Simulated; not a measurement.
# CsRb2AsBr6: the cost of one run

Method: DFT PBE, scalar-relativistic, plane waves, PAW.

### Step 1. The starting structure

It takes space group Fm-3m (No. 225, cubic). The conventional cell has a = 12.082 Å, b = 12.082 Å, c = 12.082 Å, α = 90.00°, β = 90.00°, γ = 90.00°. Cs (site symmetry m-3m) is surrounded by 6 Br at 3.38 Å. Rb (site symmetry -43m) is surrounded by 12 Br at 4.29 Å. As (site symmetry m-3m) is surrounded by 6 Br at 2.67 Å. Around Br (site symmetry 4mm) lie 1 As at 2.67 Å and 1 Cs at 3.38 Å.

As a file:

```
Cs Rb As Br
1.0
     0.00000    6.04109    6.04109
     6.04109    0.00000    6.04109
     6.04109    6.04109    0.00000
Cs Rb As Br
1 2 1 6
Direct
  0.50000 0.50000 0.50000
  0.75000 0.75000 0.75000
  0.25000 0.25000 0.25000
  0.00000 0.00000 0.00000
  0.77934 0.22066 0.22066
  0.22066 0.22066 0.77934
  0.22066 0.77934 0.77934
  0.22066 0.77934 0.22066
  0.77934 0.22066 0.77934
  0.77934 0.77934 0.22066
```

The structure comes from the Materials Project (structure only).

### Step 2. Ground state at the listed geometry

The input, input.yaml:

```yaml
crystal:
  lattice:
    - [0.0, 6.041092, 6.041092]
    - [6.041092, 0.0, 6.041092]
    - [6.041092, 6.041092, 0.0]
  atoms:
    - { symbol: Cs, position: [0.5, 0.5, 0.5] }
    - { symbol: Rb, position: [0.75, 0.75, 0.75] }
    - { symbol: Rb, position: [0.25, 0.25, 0.25] }
    - { symbol: As, position: [0.0, 0.0, 0.0] }
    - { symbol: Br, position: [0.779344, 0.220656, 0.220656] }
    - { symbol: Br, position: [0.220656, 0.220656, 0.779344] }
    - { symbol: Br, position: [0.220656, 0.779344, 0.779344] }
    - { symbol: Br, position: [0.220656, 0.779344, 0.220656] }
    - { symbol: Br, position: [0.779344, 0.220656, 0.779344] }
    - { symbol: Br, position: [0.779344, 0.779344, 0.220656] }
basis:
  ecutwfc: 500
  fft_grid_basis: typed
kpoints:
  mp_grid: { grid: [4, 4, 4] }
hamiltonian:
  xc: pbe
  pseudopotentials: { kind: paw }
scf:
  occupations: { method: gaussian, width: 0.05 }
output:
  forces: true
  stress: true
  eigenvalues: true
  bader: true
  write_density: true
  volumetric_format: npy
  elf: true
```

The run is started by

```sh
dft run input.yaml --threads 2 --pin off --max-ram 4096MiB --backend cpu --events-out ev --progress --plain --runs-dir out
```

**Question.** How long does this run take on 2 threads of Arm Neoverse N1, shared host, and how much memory does it need?

About 57 s, with a peak of 0.89 GiB.
